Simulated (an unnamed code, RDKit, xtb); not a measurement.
# Isomers of C3H9BrGe, a sample narrowed down, part 2 of 2

Which of a sample of isomers of C3H9BrGe is the most stable in the gas at 298.15 K, and what are its properties? The sample is small against all isomers, and the most stable one of this formula need not be in it.

xtb, the unnamed code and PySCF; isolated molecules.

## (10) c543b at MP2/def2-TZVPP

File input.yaml:

```yaml
crystal:
  periodic: [false, false, false]
  atoms:
    - symbol: C
      position_ang: [0.294775, -0.185230, 0.185302]
    - symbol: C
      position_ang: [-0.699816, -0.487010, -0.936765]
    - symbol: C
      position_ang: [-1.295993, -0.511349, -4.162920]
    - symbol: Br
      position_ang: [1.931622, -1.243173, -3.078988]
    - symbol: Ge
      position_ang: [-0.047838, -0.015982, -2.735030]
    - symbol: H
      position_ang: [1.249503, -0.727360, 0.028492]
    - symbol: H
      position_ang: [0.534994, 0.896681, 0.240575]
    - symbol: H
      position_ang: [-0.105092, -0.486841, 1.175480]
    - symbol: H
      position_ang: [-1.654517, 0.066631, -0.796911]
    - symbol: H
      position_ang: [-0.960554, -1.565994, -0.967418]
    - symbol: H
      position_ang: [0.370183, 1.480405, -2.821969]
    - symbol: H
      position_ang: [-1.521179, -1.593637, -4.106576]
    - symbol: H
      position_ang: [-2.238774, 0.061403, -4.051106]
    - symbol: H
      position_ang: [-0.854393, -0.288214, -5.152595]
basis:
  gaussian: {orbitals: def2-TZVPP}
correlation: {method: mp2, frozen_orbitals: {H: 0, Ge: 9, Br: 9, C: 1}}
```

The run is started by

```sh
$ dft run input.yaml --threads 4 --pin off --max-ram 7830MiB --events-out events.jsonl --progress --plain --runs-dir runs
```

The program printed:

```text
Warning: RAYON_NUM_THREADS=4 ignored (pool sized by the plan → 4); use --threads N
Functional definition: HF
  name "HF"
  exchange = exact_x
  correlation = 0
1885 factors; integrals over basis functions are off by at most 1.3e-3 eV
mean field evaluation 1: about -129705.6098 eV, gradient 3.6e1 eV
mean field evaluation 2: about -129705.7829 eV, gradient 3.7e1 eV
mean field evaluation 4: about -129709.3902 eV, gradient 4.3e0 eV
mean field evaluation 8: about -129709.4447 eV, gradient 2.3e-1 eV
mean field -129709.44493748 eV, -4766.7341812328 hartree, gradient 4.6e-6 eV, S^2 0.000000; 0 other end points of the search recorded, 0 dependent functions left out
21 core orbitals not correlated: weight in the atoms' cores, before any rotation towards them, 1.000 or more for the frozen orbitals, at most 0.000 for the correlated occupied ones
reference -129709.44493748 eV, -4766.7341812328 hartree; 26, 26 occupied and 268, 268 virtual orbitals, 1885 factors
second order -29.10101533 eV of doubles, -0.00000000 eV of singles
Total energy: -129738.54595281 eV, -4767.8036238210 hartree
```

It took 8.4 s on 4 threads of Arm Neoverse V1, shared host; peak memory 1.1 GiB.

## (11) c491c at CCSD(T)/def2-SVP

File input.yaml:

```yaml
crystal:
  periodic: [false, false, false]
  atoms:
    - symbol: C
      position_ang: [-0.904089, -1.272452, 1.066088]
    - symbol: C
      position_ang: [-0.124728, -1.368932, -0.249020]
    - symbol: C
      position_ang: [-1.008406, -1.307142, -1.486354]
    - symbol: Br
      position_ang: [-1.873359, 0.454687, -1.742292]
    - symbol: Ge
      position_ang: [1.373888, -0.048859, -0.303174]
    - symbol: H
      position_ang: [-1.424099, -0.295955, 1.145392]
    - symbol: H
      position_ang: [-1.676531, -2.068554, 1.135064]
    - symbol: H
      position_ang: [-0.237350, -1.375622, 1.945723]
    - symbol: H
      position_ang: [0.382423, -2.360475, -0.300356]
    - symbol: H
      position_ang: [2.497854, -0.568487, 0.636813]
    - symbol: H
      position_ang: [0.911596, 1.341438, 0.197773]
    - symbol: H
      position_ang: [1.933391, 0.062302, -1.747028]
    - symbol: H
      position_ang: [-0.440961, -1.483807, -2.418912]
    - symbol: H
      position_ang: [-1.849861, -2.026765, -1.432386]
basis:
  gaussian: {orbitals: def2-SVP}
correlation: {method: ccsd_t, frozen_orbitals: {H: 0, Ge: 9, Br: 9, C: 1}}
```

The run is started by

```sh
$ dft run input.yaml --threads 4 --pin off --max-ram 7830MiB --events-out events.jsonl --progress --plain --runs-dir runs
```

The program printed, shortened:

```text
Warning: RAYON_NUM_THREADS=4 ignored (pool sized by the plan → 4); use --threads N
[... 2 set-up lines as earlier in the session ...]
[...]
1529 factors; integrals over basis functions are off by at most 1.3e-3 eV
[...]
mean field -129688.14405227 eV, -4765.9513881395 hartree, gradient 5.0e-6 eV, S^2 0.000000; 0 other end points of the search recorded, 0 dependent functions left out
21 core orbitals not correlated: weight in the atoms' cores, before any rotation towards them, 1.000 or more for the frozen orbitals, at most 0.000 for the correlated occupied ones
reference -129688.14405227 eV, -4765.9513881395 hartree; 26, 26 occupied and 104, 104 virtual orbitals, 1529 factors
second order -24.65695045 eV of doubles, -0.00000000 eV of singles
cycle   1  -25.16071371 eV  change   -5.0e-1 eV  update   1.1e-1
[...]
cycle   8  -25.97466174 eV  change   -1.4e-5 eV  update   2.7e-5
perturbative correction -0.75912333 eV, -0.0278972676 hartree
Total energy: -129714.87783733 eV, -4766.9338366199 hartree
```

Wall time 41 s (4 threads of Arm Neoverse V1, shared host); peak memory 1.4 GiB.

## (12) Free energies and the winner

Energies in kcal/mol from c543b; G adds the thermal terms to the CCSD(T)/def2-SVP + MP2/def2-TZVPP - MP2/def2-SVP energy. The columns left of the relaxed level are at the tight-binding geometries.

```tsv
label	SMILES	spin	r2SCAN-D4/def2-SVP	PBE-D3(BJ)/def2-SVP	HF/def2-SVP	MP2/def2-SVP	CCSD(T)/def2-SVP + MP2/def2-TZVPP - MP2/def2-SVP	G	share at equilibrium	T1
c543b	C[CH2][Ge@H]([CH3])[Br]	singlet	0.0	0.0	0.0	0.0	0.0	0.0	100.0 %	0.008
c491c	C[C@H]([GeH3])CBr	singlet	42.1	39.3	45.4	41.2	41.9	41.0	< 0.1 %	0.008
c543bt	C[CH2][Ge@H]([CH3])[Br]	triplet	144.1	83.5	87.5	102.1	97.8	93.2	< 0.1 %	0.016
```

Lowest found: c543b, `C[CH2][Ge@H]([CH3])[Br]`, a singlet. Bond lengths: C1–C2 1.529 Å, C2–Ge5 1.970 Å, C3–Ge5 1.960 Å, Br4–Ge5 2.354 Å, C1–H6 1.109 Å, C1–H7 1.110 Å, C1–H8 1.110 Å, C2–H9 1.112 Å, C2–H10 1.110 Å, Ge5–H11 1.556 Å, C3–H12 1.107 Å, C3–H13 1.109 Å, C3–H14 1.106 Å. Some angles: C1–C2–Ge5 114.0°, C2–Ge5–C3 113.2°, C2–Ge5–Br4 106.7°, C3–Ge5–Br4 107.3°, C1–C2–H9 111.6°, C1–C2–H10 111.4°, Ge5–C2–H9 106.2°, Ge5–C2–H10 106.5°, C2–C1–H6 111.1°, C2–C1–H7 111.7°.

```xyz
14

C     0.2948   -0.1852    0.1853
C    -0.6998   -0.4870   -0.9368
C    -1.2960   -0.5113   -4.1629
Br    1.9316   -1.2432   -3.0790
Ge   -0.0478   -0.0160   -2.7350
H     1.2495   -0.7274    0.0285
H     0.5350    0.8967    0.2406
H    -0.1051   -0.4868    1.1755
H    -1.6545    0.0666   -0.7969
H    -0.9606   -1.5660   -0.9674
H     0.3702    1.4804   -2.8220
H    -1.5212   -1.5936   -4.1066
H    -2.2388    0.0614   -4.0511
H    -0.8544   -0.2882   -5.1526
```

## (13) What came out

This closing draws on all 2 parts.

```
                                 quantity                                                                    value
                   lowest structure found                                         C[CH2][Ge@H]([CH3])[Br], singlet
                            next finalist                    C[C@H]([GeH3])CBr, singlet, 41.0 kcal/mol higher in G
share at equilibrium, among the finalists                                                                  100.0 %
                                   funnel  11 starts, 11 minima at GFN2-xTB, 6 screening runs, 3 relaxed, 3 ranked
```

The search ends on `C[CH2][Ge@H]([CH3])[Br]`. Among the finalists first place is clear (41.0 kcal/mol); structures outside the list aren't covered. r2SCAN-D4/def2-SVP, PBE-D3(BJ)/def2-SVP, HF/def2-SVP and MP2/def2-SVP already put its bonding pattern lowest among the structures in one piece. Lowest found is not proven lowest: the search is finite, and each finalist counts with one conformer. Patterns outside the rules of the enumeration were met only by chance. The lowest isomer need not be the one that is made and kept in a bottle, which depends on barriers.
